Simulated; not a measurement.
# Li2CdNiC6N6: what a guessed cell relaxes into, part 3 of 3

Where does this trial cell of Li2CdNiC6N6 go when cell and atoms are let free?

DFT PBE, scalar-relativistic, plane waves, PAW. Earlier steps stand in the parts before.

## Step 4: Final relaxation

The end of the coarse run is made exact in the group found at a tolerance of 0.06 Å and reduced to its primitive cell.

File input.yaml:

```yaml
crystal:
  lattice:
    - [0.0, 5.5273333386, 5.5273333386]
    - [5.5273333386, 0.0, 5.5273333386]
    - [5.5273333386, 5.5273333386, 0.0]
  atoms:
    - { symbol: Li, position: [0.25, 0.25, 0.25] }
    - { symbol: Li, position: [0.75, 0.75, 0.75] }
    - { symbol: Cd, position: [0.5, 0.5, 0.5] }
    - { symbol: Ni, position: [0.0, 0.0, 0.0], spin: 1.48 }
    - { symbol: C, position: [0.8156280862, 0.1843719138, 0.1843719138] }
    - { symbol: C, position: [0.1843719138, 0.8156280862, 0.1843719138] }
    - { symbol: C, position: [0.1843719138, 0.1843719138, 0.8156280862] }
    - { symbol: C, position: [0.1843719138, 0.8156280862, 0.8156280862] }
    - { symbol: C, position: [0.8156280862, 0.1843719138, 0.8156280862] }
    - { symbol: C, position: [0.8156280862, 0.8156280862, 0.1843719138] }
    - { symbol: "N", position: [0.7095361499, 0.2904638501, 0.2904638501] }
    - { symbol: "N", position: [0.2904638501, 0.7095361499, 0.2904638501] }
    - { symbol: "N", position: [0.2904638501, 0.2904638501, 0.7095361499] }
    - { symbol: "N", position: [0.2904638501, 0.7095361499, 0.7095361499] }
    - { symbol: "N", position: [0.7095361499, 0.2904638501, 0.7095361499] }
    - { symbol: "N", position: [0.7095361499, 0.7095361499, 0.2904638501] }
basis:
  ecutwfc: 420
kpoints:
  mp_grid: { grid: [4, 4, 4] }
hamiltonian:
  xc: pbe
scf:
  occupations: { method: gaussian, width: 0.02 }
output:
  forces: true
  stress: true
  eigenvalues: true
  populations: true
magnetization:
  spin_polarized: true
relax:
  adjacent_minimum: "off"
  f_tol: 0.01
  max_steps: 80
  cell: { stress_tol: 0.05 }
```

Run with:

```console
dft run input.yaml --threads 1 --pin off --max-ram 2560MiB --backend cpu --events-out ev --progress --plain --runs-dir out
```

Output:

```text
Warning: RAYON_NUM_THREADS=1 ignored (pool sized by the plan → 1); use --threads N
Engine: dft, x86_64-unknown-linux-gnu
Pseudopotentials: kind: paw
Pseudopotential: Li, paw, valence charge 3, recommended cutoff 420 eV (normal), Li.paw
Pseudopotential: Cd, paw, valence charge 20, recommended cutoff 420 eV (normal), Cd.paw
Pseudopotential: Ni, paw, valence charge 18, recommended cutoff 420 eV (normal), Ni.paw
Pseudopotential: C, paw, valence charge 4, recommended cutoff 420 eV (normal), C.paw
Pseudopotential: N, paw, valence charge 5, recommended cutoff 420 eV (normal), N.paw
Functional definition: PBE
  parameter kappa = 0.804
  parameter beta = 0.06672455060314922
  exchange = pbe_x(kappa = kappa, mu = beta*pi^2/3)
  correlation = pbe_c(beta = beta)
Crystal: 16 atoms, lattice volume = 337.736 Å³
Basis set: ecut = 420 eV, 6615 PW (Γ), exchange–correlation on 108×108×108 points (8 copies of the dense FFT grid, shifted against one another)
Bands: 66, of which v1, the nominal top of the filled ones, is band 49 counted from 1 (48 counted from 0)
Symmetry: 48 space group operations
Space group: Fm-3m (ITA 225), of the structure as read, at distance tolerance 7.0e-5 Å
Magnetic group: BNS 225.116 (UNI 1618), of the structure as read, at distance tolerance 7.0e-5 Å
k-points: 8 of 64
Non-local potential: Li, projectors of the file, l = 0: 3, l = 1: 2, l = 2: 1
Non-local potential: Cd, projectors of the file, l = 0: 3, l = 1: 2, l = 2: 2, l = 3: 1
Non-local potential: Ni, projectors of the file, l = 0: 3, l = 1: 2, l = 2: 3, l = 3: 1
Non-local potential: C, projectors of the file, l = 0: 2, l = 1: 2, l = 2: 1
Non-local potential: N, projectors of the file, l = 0: 2, l = 1: 2, l = 2: 1
PAW form: soft (Blöchl's): semilocal exchange-correlation on the pseudo side does not see the compensation charge
PAW one-centre angular grid: Li, 110 points (default); XC on 64 Gauss nodes
PAW one-centre angular grid: Cd, 590 points (default); XC on 64 Gauss nodes
PAW one-centre angular grid: Ni, 590 points (default); XC on 64 Gauss nodes
PAW one-centre angular grid: C, 110 points (default); XC on 64 Gauss nodes
PAW one-centre angular grid: N, 110 points (default); XC on 64 Gauss nodes
Starting moments: Σ|m| = 1.48 μB on 1 of 16 sites
Initial wavefunctions: pseudopotential atomic-orbital guess
Functional: x = pbe(κ = 0.804, μ = 0.2195149727645171), c = pbe(β = 0.06672455060314922)
SCF iter   1: F=—  HF=-18315.393792 eV  |F-HF|=—  |Δ(HF+E_count)|=         —  Δρ=5.14e-2 (↑5.14e-2 ↓4.78e-2)  dr2=3.40e1  dr2_m=2.88e-1  M=2.000 μB ∫|m|=2.040 μB  β_m=0.30  ethr=3.10e-3  ⟨swp⟩=6.0  Hψ=4486  notcnv=0
Mixer restart at iter 1: flushing history
preconditioner: auto → Resta (q_TF=auto, 2.220 Å⁻¹)  ε∞=3.2  [insulator: Δε(μ)=1.017 eV  Ē_g=11.922 eV  σ=0.020 eV  W_gap=1.00  n_scr=58 (ndim 8)  ℏωp=17.8 eV  f_vac=0.134  D(μ)=0.00/eV (n_scr^D=0)  ε∞_Penn≈3.2]
spin=Collinear: Resta preconditioning applied to the charge; magnetization (m = ρ↑ − ρ↓) channel mixes plain (no charge-response kernel on spin).
SCF iter   2: F=—  HF=-18310.846473 eV  |F-HF|=—  |Δ(HF+E_count)|=    4.55e0  Δρ=2.93e-2 (↑2.85e-2 ↓2.93e-2)  dr2=1.09e1  dr2_m=2.25e-1  M=2.000 μB ∫|m|=2.115 μB  β_m=0.43  ethr=3.10e-3  ⟨swp⟩=3.5  Hψ=2218  notcnv=0  defer=168
SCF iter   3: F=—  HF=-18307.657565 eV  |F-HF|=—  |Δ(HF+E_count)|=    3.19e0  Δρ=2.09e-2 (↑1.74e-2 ↓2.09e-2)  dr2=5.46e0  dr2_m=4.67e-2  M=2.000 μB ∫|m|=2.167 μB  β_m=0.40  ethr=3.10e-3  ⟨swp⟩=2.9  Hψ=2117  notcnv=0  defer=176
SCF iter   4: F=—  HF=-18306.925467 eV  |F-HF|=—  |Δ(HF+E_count)|=   7.32e-1  Δρ=5.81e-3 (↑5.51e-3 ↓5.81e-3)  dr2=4.93e-1  dr2_m=2.45e-3  M=2.000 μB ∫|m|=2.246 μB  β_m=0.62  ethr=3.10e-3  ⟨swp⟩=3.2  Hψ=2030  notcnv=0  defer=185
SCF iter   5: F=—  HF=-18306.883529 eV  |F-HF|=—  |Δ(HF+E_count)|=   4.19e-2  Δρ=3.61e-3 (↑3.14e-3 ↓3.61e-3)  dr2=2.54e-1  dr2_m=3.11e-4  M=2.000 μB ∫|m|=2.293 μB  β_m=0.55  ethr=5.03e-4  ⟨swp⟩=2.8  Hψ=1804  notcnv=0  defer=186
SCF iter   6: F=—  HF=-18306.852537 eV  |F-HF|=—  |Δ(HF+E_count)|=         —  Δρ=1.43e-3 (↑9.02e-4 ↓1.43e-3)  dr2=3.62e-2  dr2_m=9.04e-4  M=2.000 μB ∫|m|=2.320 μB  β_m=0.55  ethr=2.59e-4  ⟨swp⟩=2.6  Hψ=1660  notcnv=0  defer=186
Mixer restart at iter 6: flushing history
SCF iter   7: F=—  HF=-18306.861929 eV  |F-HF|=—  |Δ(HF+E_count)|=   9.39e-3  Δρ=8.34e-4 (↑8.34e-4 ↓7.64e-4)  dr2=1.64e-2  dr2_m=5.33e-5  M=2.000 μB ∫|m|=2.324 μB  β_m=0.66  ethr=3.70e-5  ⟨swp⟩=2.5  Hψ=1506  notcnv=0  defer=186
SCF iter   8: F=—  HF=-18306.867638 eV  |F-HF|=—  |Δ(HF+E_count)|=   5.71e-3  Δρ=1.58e-3 (↑8.94e-4 ↓1.58e-3)  dr2=1.91e-2  dr2_m=4.65e-4  M=2.000 μB ∫|m|=2.334 μB  β_m=0.54  ethr=1.67e-5  ⟨swp⟩=2.0  Hψ=1993  notcnv=0  defer=186
SCF iter   9: F=—  HF=-18306.870067 eV  |F-HF|=—  |Δ(HF+E_count)|=   2.43e-3  Δρ=6.31e-4 (↑4.94e-4 ↓6.31e-4)  dr2=4.55e-3  dr2_m=3.21e-5  M=2.000 μB ∫|m|=2.336 μB  β_m=0.51  ethr=1.67e-5  ⟨swp⟩=2.8  Hψ=1916  notcnv=0  defer=186
SCF iter  10: F=—  HF=-18306.870225 eV  |F-HF|=—  |Δ(HF+E_count)|=   1.58e-4  Δρ=2.61e-4 (↑1.41e-4 ↓2.61e-4)  dr2=5.86e-4  dr2_m=1.65e-5  M=2.000 μB ∫|m|=2.338 μB  β_m=0.58  ethr=4.64e-6  ⟨swp⟩=2.0  Hψ=1317  notcnv=0  defer=186
SCF iter  11: F=—  HF=-18306.870461 eV  |F-HF|=—  |Δ(HF+E_count)|=   2.35e-4  Δρ=6.55e-5 (↑3.42e-5 ↓6.55e-5)  dr2=3.21e-5  dr2_m=2.32e-6  M=2.000 μB ∫|m|=2.339 μB  β_m=0.75  ethr=5.98e-7  ⟨swp⟩=2.0  Hψ=1649  notcnv=0  defer=186
SCF iter  12: F=—  HF=-18306.870610 eV  |F-HF|=—  |Δ(HF+E_count)|=   1.49e-4  Δρ=1.80e-5 (↑1.80e-5 ↓1.76e-5)  dr2=4.31e-6  dr2_m=1.39e-8  M=2.000 μB ∫|m|=2.339 μB  β_m=0.87  ethr=3.28e-8  ⟨swp⟩=2.0  Hψ=1774  notcnv=0  defer=186
SCF iter  13: F=—  HF=-18306.870613 eV  |F-HF|=—  |Δ(HF+E_count)|=   3.01e-6  Δρ=1.22e-5 (↑8.44e-6 ↓1.22e-5)  dr2=1.12e-6  dr2_m=1.89e-8  M=2.000 μB ∫|m|=2.339 μB  β_m=0.82  ethr=4.40e-9  ⟨swp⟩=2.1  Hψ=1534  notcnv=0  defer=186
SCF iter  14: F=—  HF=-18306.870613 eV  |F-HF|=—  |Δ(HF+E_count)|=   1.17e-7  Δρ=1.63e-6 (↑1.39e-6 ↓1.63e-6)  dr2=3.64e-8  dr2_m=2.90e-10  M=2.000 μB ∫|m|=2.339 μB  β_m=0.83  ethr=1.15e-9  ⟨swp⟩=2.0  Hψ=1760  notcnv=0  defer=186
SCF iter  15: F=-18306.870613 eV  HF=-18306.870613 eV  |F-HF|=3.02e-8  |Δ(HF+E_count)|=   3.87e-8  Δρ=2.57e-6 (↑1.28e-6 ↓2.57e-6)  dr2=4.14e-8  dr2_m=1.42e-9  M=2.000 μB ∫|m|=2.339 μB  ethr=3.71e-11  ⟨swp⟩=9.9  Hψ=6097  notcnv=0
SCF 1 converged in 15 iterations: F = -18306.870613 eV  dr2 = 4.14e-8
relax step   1: F+E_penalty+E_count = -18306.87061334 eV  Δ(F+E_penalty+E_count) = +0.000e0 eV  max|allowed force component| = 1.490e-2 eV/Å  Δτ_max = 0.0000 Å  P = +0.220 GPa  Ω = 337.736 Å³  (15 SCF iters, dr2 threshold 1.00e-7 eV, accepted)
[... 17 lines left out ...]
relax step   2: F+E_penalty+E_count = -18306.86913658 eV  Δ(F+E_penalty+E_count) = +1.477e-3 eV  max|allowed force component| = 1.708e-2 eV/Å  Δτ_max = 0.0044 Å  P = +0.023 GPa  Ω = 339.477 Å³  energy of the carried Pulay correction = -2.812e-3 eV  (9 SCF iters, dr2 threshold 1.21e-7 eV, accepted)
[... 13 lines left out ...]
relax step   3: F+E_penalty+E_count = -18306.86915627 eV  Δ(F+E_penalty+E_count) = -1.969e-5 eV  max|allowed force component| = 6.178e-3 eV/Å  Δτ_max = 0.0012 Å  P = +0.005 GPa  Ω = 339.530 Å³  energy of the carried Pulay correction = -2.897e-3 eV  (8 SCF iters, dr2 threshold 1.82e-8 eV, accepted)
[... 15 lines left out ...]
relax step   4: F+E_penalty+E_count = -18306.87114537 eV  Δ(F+E_penalty+E_count) = -1.989e-3 eV  max|allowed force component| = 6.191e-3 eV/Å  Δτ_max = 0.0000 Å  P = +0.017 GPa  Ω = 339.530 Å³  stress off target by 1.74e-2 GPa  SCF on the basis re-selected at this cell (its energy is not comparable with the rows above)  (9 SCF iters)
basis re-selected at this cell: Δ(F+E_penalty+E_count) = -1.989e-3 eV, ΔP = +0.013 GPa vs the last step (what re-selecting the basis moved, of the pressure what is left beyond the Pulay correction that the steps carried, after the strain that the cell walked since its last selection, with what the two solves' SCF thresholds leave and, on support functions, any second-order correction that the steps lacked; it is no measure of the basis error at this ecutwfc). This SCF's stress stands 1.74e-2 GPa from its target on what of the cell is left free (relax.cell.stress_tol is 5.00e-2 GPa) and its largest allowed force component is 6.19e-3 eV/Å (relax.f_tol is 1.00e-2 eV/Å): within both
SCF converged after 9 iterations
Magnetization: 2.0000 μB (50.0000 up, 48.0000 down)
Absolute magnetization: 2.3420 μB (∫|ρ↑−ρ↓|, with the PAW one-centre terms)
Spin contamination: 0.0118 ħ² per cell (⟨S²⟩ above its minimum at these occupations)
Per-site moments (μB) at R_I (Å): [(0.0009826840698062636, 1.625464022817862), (0.0009826840698064208, 1.6254640228178616), (0.004855993854106708, 0.9585055225123925), (1.3433585883353616, 0.8416194977308127), (0.0390323998246935, 0.48392971704633314), (0.03903239982469346, 0.48392971704633314), (0.0390323998246934, 0.483929717046333), (0.03903239982469362, 0.48392971704633386), (0.03903239982469359, 0.48392971704633386), (0.039032399824693524, 0.48392971704633353), (-0.00022722001194236524, 0.48392971704633314), (-0.00022722001194239736, 0.48392971704633314), (-0.00022722001194240188, 0.483929717046333), (-0.00022722001194237182, 0.48392971704633386), (-0.0002272200119423617, 0.48392971704633386), (-0.0002272200119423792, 0.48392971704633353)]
Free energy (F): -18306.871145 eV
Harris-Foulkes:  -18306.871145 eV  (|F-HF|=1.16e-10)
Internal energy: -18306.871145 eV  (E = F + TS)
E sigma→0 (E₀):  -18306.871145 eV
Fermi energy:    2.828763 eV
--- Per-component energies (eV) ---
  E_band       = -1714.495148
  E_kinetic    = 2100.375601
  E_local      = -16703.556653  (includes V_loc(G=0)·N_el)
  E_nonlocal   = 1054.315248
  E_hartree    = 7107.494971
  E_xc         = -910.815773
  E_vxc        = -1144.151018  (∫ρ·V_xc dr)
  E_paw        = -7109.734574  (= ΣΔE_a)
  E_vpaw       = -1236.469610  (= ΣTr[D̂ρ^β])
  E_aug_tail   = 0.001141  (compensation charges beyond the density's cutoff)
  E_ewald      = -3844.951106
  E_smearing   = -0.000000  (= −TS)
  E_closure    = -0.000000  (closes the sum)
  Σ components = -18306.871145   (vs F -18306.871145, Δ=0.00e0)
--- Forces (eV/Å), atoms counted from 1 ---
  atom   1  Li    -0.00000000    -0.00000000    -0.00000000
  atom   2  Li     0.00000000     0.00000000     0.00000000
  atom   3  Cd     0.00000000    -0.00000000     0.00000000
  atom   4  Ni     0.00000000     0.00000000     0.00000000
  atom   5  C      0.00619076    -0.00000000    -0.00000000
  atom   6  C     -0.00000000     0.00619076    -0.00000000
  atom   7  C     -0.00000000    -0.00000000     0.00619076
  atom   8  C     -0.00619076     0.00000000    -0.00000000
  atom   9  C      0.00000000    -0.00619076    -0.00000000
  atom  10  C      0.00000000     0.00000000    -0.00619076
  atom  11  N     -0.00151333     0.00000000     0.00000000
  atom  12  N      0.00000000    -0.00151333     0.00000000
  atom  13  N     -0.00000000     0.00000000    -0.00151333
  atom  14  N      0.00151333    -0.00000000    -0.00000000
  atom  15  N     -0.00000000     0.00151333    -0.00000000
  atom  16  N     -0.00000000    -0.00000000     0.00151333
  max |Σ_I F_I| component: 1.13e-17 eV/Å
--- Stress (GPa, compression-positive) ---
        0.017397      -0.000000      -0.000000
       -0.000000       0.017397      -0.000000
       -0.000000       0.000000       0.017397
  P = ⅓ Tr σ = 0.0174 GPa (0.174 kbar)
--- Band table (eV; the first three rows and the last of 16) ---
  k-point 0 ↑: bands = ["-102.6478", "-99.4793", "-62.9917", "-62.9917", "-62.9917", "-60.5793", "-60.5793", "-60.5793", "-48.3896", "-48.3896", "-16.0478", "-15.9111", "-15.9111", "-15.9111", "-15.8719", "-15.8719", "-6.9396", "-6.6386", "-6.6386", "-5.6010", "-5.6010", "-5.6010", "-5.0338", "-5.0338", "-5.0338", "-4.7611", "-3.9274", "-3.9274", "-2.8420", "-2.8420", "-2.8420", "-2.5394", "-2.5394", "-2.5394", "-1.9828", "-1.9828", "-1.9828", "-1.7468", "-1.7468", "-1.7468", "-1.6380", "-1.6380", "-1.5867", "-1.5867", "-1.5867", "-0.3696", "-0.3696", "-0.3696", "2.4172", "2.4172", "3.2164", "4.2407", "5.1216", "5.1216", "5.1216", "5.7862", "5.7862", "5.7862", "6.1516", "6.1516", "6.1516", "6.6090", "6.6090", "6.6090", "6.8179", "6.8179"]
[... 3 lines left out ...]
--- Relaxed structure (3 steps of the walk, 3 accepted, 1 SCFs on fresh bases) ---
  F+E_penalty+E_count = -18306.87114537 eV   max|allowed force component| = 6.191e-3 eV/Å   (the final SCF, on the basis selected at the relaxed cell)
  cell:  # Å, volume = 339.5296 Å³
    - [1.353458196237891e-34, 5.537102393429185, 5.537102393429185]
    - [5.537102393429185, 1.5047270534644789e-34, 5.537102393429185]
    - [5.537102393429185, 5.537102393429185, 6.926521357217442e-35]
  atoms:
    - { symbol: Li, position: [0.25, 0.25, 0.25] }
    - { symbol: Li, position: [0.75, 0.75, 0.75] }
    - { symbol: Cd, position: [0.5, 0.5, 0.5] }
    - { symbol: Ni, position: [1.5937418845225594e-20, 2.819697180309138e-20, -1.838932943679877e-20] }
    - { symbol: C, position: [0.8157619683997693, 0.18423803160023067, 0.18423803160023067] }
    - { symbol: C, position: [0.18423803160023067, 0.8157619683997693, 0.18423803160023067] }
    - { symbol: C, position: [0.18423803160023067, 0.18423803160023067, 0.8157619683997693] }
    - { symbol: C, position: [0.18423803160023056, 0.8157619683997694, 0.8157619683997694] }
    - { symbol: C, position: [0.8157619683997694, 0.18423803160023056, 0.8157619683997694] }
    - { symbol: C, position: [0.8157619683997694, 0.8157619683997694, 0.18423803160023056] }
    - { symbol: N, position: [0.7098254273121842, 0.2901745726878157, 0.29017457268781577] }
    - { symbol: N, position: [0.2901745726878157, 0.7098254273121842, 0.29017457268781577] }
    - { symbol: N, position: [0.2901745726878157, 0.2901745726878157, 0.7098254273121842] }
    - { symbol: N, position: [0.29017457268781566, 0.7098254273121843, 0.7098254273121842] }
    - { symbol: N, position: [0.7098254273121843, 0.29017457268781566, 0.7098254273121842] }
    - { symbol: N, position: [0.7098254273121843, 0.7098254273121843, 0.29017457268781566] }
--- Löwdin populations: 16 sites ---
  site symbol       q [e]    m [muB]
     0     Li      2.0828    -0.0010
     1     Li      2.0828    -0.0010
     2     Cd     18.5301     0.0149
     3     Ni     17.0226     1.1770
     4      C      4.1792     0.1501
     5      C      4.1792     0.1501
     6      C      4.1792     0.1501
     7      C      4.1792     0.1501
     8      C      4.1792     0.1501
     9      C      4.1792     0.1501
    10      N      5.4023    -0.0235
    11      N      5.4023    -0.0235
    12      N      5.4023    -0.0235
    13      N      5.4023    -0.0235
    14      N      5.4023    -0.0235
    15      N      5.4023    -0.0235
  spilling = 0.008088 (of n_electrons = 98.000000)
```

Wall time 2.1 min (1 thread of Intel Xeon Platinum 8259CL at 2.50GHz (Skylake/Cascade Lake), shared host); peak memory 0.9 GiB.

Relaxation path:

| step | E - E(step 1) (eV/cell) | largest force component (eV/Å) | pressure (GPa) | volume (Å³) |
| --- | --- | --- | --- | --- |
| 1 | 0.0000 | 0.0149 | 0.22 | 337.74 |
| 2 | 0.0015 | 0.0171 | 0.02 | 339.48 |
| 3 | 0.0015 | 0.0062 | 0.00 | 339.53 |
| 4 | -0.0005 | 0.0062 | 0.02 | 339.53 |

Step 1 is the start. Step 4 repeats the geometry before it on a plane-wave basis chosen anew for that cell, so its energy need not be comparable with the rows above.

|  | before | after | change |
| --- | --- | --- | --- |
| a (Å) | 7.817 | 7.831 | +0.2 % |
| b (Å) | 7.817 | 7.831 | +0.2 % |
| c (Å) | 7.817 | 7.831 | +0.2 % |
| volume (Å³/atom) | 21.11 | 21.22 | +0.5 % |
| shortest distance (Å) | 1.173 | 1.173 | 0.0 % |
| space group (0.01 Å) | Fm-3m | Fm-3m | same |

Forces and stress were held to the start's 48 operations: a distortion of lower symmetry was not tested.

By site:

| atom | moment in the atom's sphere (μB) | Löwdin electrons |
| --- | --- | --- |
| Li1 | 0.00 | 2.08 |
| Li2 | 0.00 | 2.08 |
| Cd3 | 0.00 | 18.53 |
| Ni4 | 1.34 | 17.02 |
| C5 | 0.04 | 4.18 |
| C6 | 0.04 | 4.18 |
| C7 | 0.04 | 4.18 |
| C8 | 0.04 | 4.18 |
| C9 | 0.04 | 4.18 |
| C10 | 0.04 | 4.18 |
| N11 | 0.00 | 5.40 |
| N12 | 0.00 | 5.40 |
| N13 | 0.00 | 5.40 |
| N14 | 0.00 | 5.40 |
| N15 | 0.00 | 5.40 |
| N16 | 0.00 | 5.40 |

The Löwdin counts miss 0.79 of the 98 electrons, which the atomic orbitals do not span, so they are no charges.

## Step 5: What came out

What follows sums up all 3 parts. Changes of volume or cell count from the first structure of part 1.

| quantity | value |
| --- | --- |
| symmetry at the end (tolerance 0.02 Å) | space group Fm-3m (No. 225) |
| conventional cell | a = 11.074 Å, b = 11.074 Å, c = 11.074 Å, α = 90.00°, β = 90.00°, γ = 90.00° |
| volume | 21.22 Å³/atom |
| energy over the elements (uncorrected; H, N, O, F and Cl as molecules) | +0.40 eV/atom |
| gap on the mesh | 0.78 eV |
| total moment | 2.00 μB/cell |

In words: The space group Fm-3m (No. 225) is kept, and the volume per atom grows by 21.8 % from the first guess. The formation energy is positive, so the separate elements lie lower. No finished test with a distortion of lower symmetry is shown, so the end may be a saddle point. Other magnetic orders were not searched.
